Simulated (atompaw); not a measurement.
**Al: generating and testing a PAW (atompaw) potential**

Task: generate the file, and judge it by its logarithmic derivatives, its ghosts and its cutoff.

The numbers are computed with atompaw 4.2.0.5 (PBEsol, scalar-relativistic, spin-unpolarised reference atom).

## (1) Starting point

The settings as typed:

```json
{"element": "aluminium (Al, Z = 13)", "type": "PAW", "frozen core": "[Ne]", "valence charge": "3", "reference configuration": "3s2 3p1", "partial waves": "3s (bound): rc 2.35 bohr; 3s channel at -0.25 Ry: rc 2.35 bohr; 3p (bound): rc 2.35 bohr; 3p channel at 1.4 Ry: rc 2.35 bohr; 3d channel at -0.15 Ry: rc 2.35 bohr", "local potential": "troulliermartins scheme with l = 3 at 0 Ry, radius 1.90 bohr", "core correction": "smooth core density matched at 2.15 bohr", "augmentation charge": "besselshape compensation charge, radius 2.00 bohr; PAW radius 2.35 bohr; waves and projectors: custom polynom2 7 10 vanderbiltortho"}
```

The outer shells as boxes (Hund's rule for the drawing; the calculation is spin-unpolarised):

```
[Ne] core
3s [↑↓]
3p [↑ ][  ][  ]
```

The nodes and maxima of the atom's own shells, from an earlier all-electron run, set the scale for the radii.

All-electron outer shells of the reference configuration (PBEsol, scalar-relativistic, ld1.x):

```csv
shell,level (eV),outermost node (bohr),outermost maximum (bohr)
2s,-107.85,0.16,0.50
2p,-69.54,–,0.43
3s,-7.71,0.80,2.09
3p,-2.69,0.82,2.64
```

## (2) Generation

Al.input reads:

```
Al 13
GGA-PBESOL scalarrelativistic loggrid 1500 logderivrange -3 5 201
3 3 0 0 0 0
3 1 1
0 0 0
c
c
v
c
v
2
2.35 2.00 1.90 2.15
y
-0.25
n
y
1.4
n
y
-0.15
n
custom polynom2 7 10 vanderbiltortho besselshape
3 0 troulliermartins
2.35
2.35
2.35
2.35
2.35
PWSCFOUT
UPFDX 0.0125d0 UPFXMIN -7.d0 UPFZMESH 13.d0
END
```

Started as:

```sh
$ atompaw < Al.input > Al.log
```

Output in the file Al (summary file):

```text
 Completed calculations for Al (AE)

 Exchange-correlation type: GGA, Perdew-Burke-Ernzerhof modified (PBEsol)

 Radial integration grid is logarithmic 
 r0 =   6.0512684E-04 h =   7.8666489E-03   n =      1500 rmax =   8.0000000E+01

 Scalar relativistic calculation

 AEatom converged in  31 iterations
   nz     =  13.00
   delta  =       3.939877014621E-17

 All Electron Orbital energies:         
  n  l      occupancy      energy
  1  0      2.0000000E+00 -1.1082375E+02
  2  0      2.0000000E+00 -7.9266217E+00
  3  0      2.0000000E+00 -5.6704575E-01
  2  1      6.0000000E+00 -5.1110552E+00
  3  1      1.0000000E+00 -1.9768052E-01

 Total energy
   Total                    :     -484.39227473549624

 ---
 Completed calculations for Al (SC)

 Exchange-correlation type: GGA, Perdew-Burke-Ernzerhof modified (PBEsol)

 Radial integration grid is logarithmic 
 r0 =   6.0512684E-04 h =   7.8666489E-03   n =      1500 rmax =   8.0000000E+01

 Scalar relativistic calculation

 SCatom converged in   1 iterations
   nz     =  13.00
   delta  =       3.860402125259E-19

 Valence Electron Orbital energies:         
  n  l      occupancy      energy
   3  0      2.0000000E+00 -5.6704575E-01
   3  1      1.0000000E+00 -1.9768052E-01

 Total energy
   Total                    :     -484.39227473549249
   Valence                  :      -38.21433271620010

 PAW parameters: 
       lmax =            2
         rc =    2.3573045585510157     
        irc =         1052
   rc_shape =    2.0140389085132249     
    rc_vloc =    1.9060986506117872     
    rc_core =    2.1618460066300975     
   Vloc: Norm-conserving Troullier-Martins with l= 3;e=   0.0000E+00
   Projector type: improved polynomial pseudization + Vanderbilt ortho.
   Bessel compensation charge shape zeroed at   2.0140E+00

 Number of basis functions     5
 No.   n  nodes  l      Energy         Cp coeff         Occ
  1    3    2    0   -0.5670458E+00  0.1664096E+04  0.2000000E+01
  2  999    3    0   -0.2500000E+00  0.4385390E+03  0.0000000E+00
  3    3    1    1   -0.1976805E+00  0.1461683E+03  0.1000000E+01
  4  999    2    1    0.1400000E+01  0.3209784E+01  0.0000000E+00
  5  999    0    2   -0.1500000E+00 -0.3331609E+02  0.0000000E+00

 Eigenvalues of overlap operator (in the basis of projectors):
    1        2.10511423E-01
    2        3.70778172E-01
    3        3.06651630E+02
    4        1.10006707E+03
    5        1.48280050E+03

 Orbital leakage outside PAW augmentation regions
   orb  is_core?  %out_of_sphere
   1 0    T          -0.00
   2 0    T           0.01
   3 0    F          51.87
   2 1    T           0.04
   3 1    F          74.78

 Summary of PAW energies
   Total valence energy     :    -38.21433500016752
   Smooth energy            :      3.77279311134754
   One center               :    -41.98712811151506
   Smooth kinetic           :      1.21956104881707
   Vloc energy              :     -0.32124160858714
   Smooth exch-corr         :     -1.39429365793607
   One-center xc            :    -34.45394484146151

  Detected negative values for pseudo core + nhat
    which may cause trouble 
  Please try reducing rc_core and or adjusting compensation charge shape
```

Run time: 1.3 s. Hardware: 1 thread of AMD EPYC 9R45, shared host.

All-electron and pseudo partial waves u(r) = r·R(r), from the program's wave files:

```
r (bohr)    3p AE   3p PS
   0.090  -0.0631  0.0017
   0.181  -0.1491  0.0068
   0.271  -0.2007  0.0152
   0.362  -0.2147  0.0270
   0.452  -0.1990  0.0419
   0.542  -0.1634  0.0599
   0.633  -0.1150  0.0812
   0.723  -0.0605  0.1049
   0.813  -0.0032  0.1312
   0.904   0.0549  0.1600
   0.994   0.1108  0.1904
   1.085   0.1646  0.2225
   1.175   0.2146  0.2551
   1.265   0.2610  0.2881
   1.356   0.3041  0.3213
   1.446   0.3431  0.3533
   1.537   0.3788  0.3844
   1.627   0.4106  0.4133
   1.717   0.4388  0.4398
   1.808   0.4638  0.4641
   1.898   0.4852  0.4852
   1.988   0.5035  0.5034
   2.079   0.5189  0.5189
   2.169   0.5314  0.5314
   2.260   0.5413  0.5413
   2.350   0.5488  0.5488
```

## (3) Logarithmic derivatives

Taken from the files of the generation run. The phase is arctan(r·u′/u) with u = r·R, unwrapped, with energies in Ry. A pole is an energy at which the radial function vanishes at the test radius. The pseudo phase is shifted by a multiple of π to meet the all-electron one at the reference energy. Levels narrower than the energy grid can be missing from the poles. The last column is the largest difference on the grid between −1 and +1 Ry.

```tsv
channel	radius (bohr)	reference (Ry)	poles AE	poles PS	window around the reference with phases within 0.05 rad (Ry)	largest difference near zero (rad)
s	2.36	-0.57	1.36	1.36	below 3.6	0.000
p	2.36	-0.20	2.20	2.20	below 4.6	0.000
d	2.36	-0.15	2.86	0.34, 4.66	below 0.3	3.072
```

Phases (rad) along the scan:

```
E (Ry)    d AE    d PS    s AE    s PS
 -3.00   1.334   1.340   1.259   1.259
 -2.52   1.315   1.321   1.210   1.209
 -2.04   1.290   1.296   1.131   1.131
 -1.56   1.258   1.262   0.983   0.983
 -1.08   1.211   1.214   0.627   0.627
 -0.60   1.139   1.140  -0.301  -0.301
 -0.12   1.011   1.011  -1.075  -1.075
  0.36   0.733  -2.261  -1.356  -1.356
  0.84  -0.005  -2.995  -1.486  -1.487
  1.32  -0.914  -3.835  -1.565  -1.566
  1.80  -1.291  -4.264  -1.623  -1.625
  2.28  -1.457  -4.452  -1.674  -1.677
  2.76  -1.555  -4.552  -1.725  -1.732
  3.24  -1.628  -4.614  -1.785  -1.804
  3.72  -1.696  -4.657  -1.867  -1.922
  4.20  -1.776  -4.688  -1.999  -2.229
  4.68  -1.892  -4.713  -2.269  -3.577
```

## (4) Plane-wave convergence, by spherical Bessel functions

A separate test, outside the generator: the pseudo-atom's Hamiltonian at the reference potential is diagonalised in spherical Bessel functions j_l(qr) that vanish at 20 bohr, with q² up to the cutoff.

All-electron valence levels (Ry): 3s -0.5670, 3p -0.1977. The lowest levels of each channel (Ry) by cutoff; the last column sums, over occupied levels, occupation times the distance from the level at 400 Ry. A positive value at high cutoff is not a bound level.

```
cutoff (Ry)     s #1     p #1    d #1    f #1  Σ f·Δε (mRy)
          6  -0.5652  -0.1968  0.0479  0.1031           4.6
          8  -0.5668  -0.1969  0.0479  0.1031           1.4
         10  -0.5670  -0.1972  0.0479  0.1031           0.6
         12  -0.5670  -0.1975  0.0479  0.1031           0.3
         15  -0.5670  -0.1976  0.0479  0.1031           0.1
        400  -0.5671  -0.1977  0.0479  0.1031           0.0
```

The sum stays within 10 mRy from 6 Ry or less and within 1 mRy from 10 Ry. The sum leaves out empty levels, which can need more. Ghost test: no level below the all-electron spectrum of its channel (s, p, d, f tested).

## (5) What came out

| quantity | value |
| --- | --- |
| cutoffs for 10 and 1 mRy, occupied levels | 6 Ry or less and 10 Ry |
| bound ghosts | none found |
| largest phase difference near zero energy, channels read | 3.072 rad |
| lowest eigenvalue of the overlap (Bessel basis) | 0.407 (s) |
| share of valence orbitals outside the PAW sphere | 3s 52 %, 3p 75 % |
| UPF file | not written |

**Reading.** It counts as soft on the atom, with 6 Ry or less needed at the looser tolerance. The slowest occupied level is 3s: taken alone it needs 8 Ry to come within 1 mRy, against 6 Ry or less for 3p. No bound ghost shows below the valence levels. Of the channels read, d scatters worst near zero energy, by up to 3.07 rad (at the energies tabulated). A step near π is an extra or missing state, not a misfit of shape. The pseudo curves have a pole with no partner nearby in the atom's: d at 0.34 Ry. At positive energy that is a spurious or a displaced resonance. The pseudo core plus compensation charge is negative at some radii, so no UPF file was written. These are tests on the free atom; a crystal test is still owed.
